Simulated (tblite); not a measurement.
# C7H9ClSSi: the cost of one run

Computed with tblite 0.8.0 and PySCF 2.14.0, with density-fitted response routines of our own, on a single molecule in the gas phase. Atoms count from 0, in the outputs and in this text.

### 1 The molecule as given

19 atoms, charge 0, multiplicity 1; geometry from: force field or distance geometry start.

Bonds of the start (Å): C0–C1 1.21, C1–Si2 1.83, Si2–Cl3 2.08, Si2–S4 2.16, S4–C5 1.79, C5–C6 1.31, C6–C7 1.45, C7–C8 1.32, C7–C9 1.49, C0–H10 1.07, Si2–H11 1.47, C5–H12 1.09, C6–H13 1.09, C8–H14 1.09, C8–H15 1.11, C9–H16 1.10, C9–H17 1.11, C9–H18 1.12.

### 2 Optimising the geometry with GFN2-xTB

The job: settings as JSON, then the geometry in Å.

```
{"job": {"kind": "relax", "xc": "GFN2-xTB", "basis": "xTB"}, "charge": 0, "multiplicity": 1}
C      4.088900     0.630700    -0.486600
C      3.414500    -0.322800    -0.187400
Si     2.414800    -1.778000     0.294200
Cl     2.652600    -2.273200     2.297100
S      0.345200    -1.389700    -0.168500
C      0.291300     0.171300    -1.033700
C     -0.749700     0.964900    -0.935100
C     -1.934400     0.691100    -0.150800
C     -2.894300     1.591300    -0.166900
C     -2.179500    -0.531800     0.659300
H      4.651700     1.495600    -0.758500
H      2.822800    -2.948500    -0.503700
H      1.158400     0.457300    -1.633700
H     -0.696100     1.904200    -1.493000
H     -2.754100     2.498900    -0.749400
H     -3.832800     1.454800     0.409300
H     -2.173200    -1.436600     0.027300
H     -1.433600    -0.666500     1.468100
H     -3.202200    -0.504000     1.119600
```

Run with:

```bash
$ OMP_NUM_THREADS=1 python probes_run.py task.json out
```

The driver reads the jobs from task.json and runs them one after another.

Q: Estimate the wall time and peak memory of this first job on 1 thread of Arm Neoverse V2, shared host.

About 1.9 s, with a peak of 0.17 GiB.
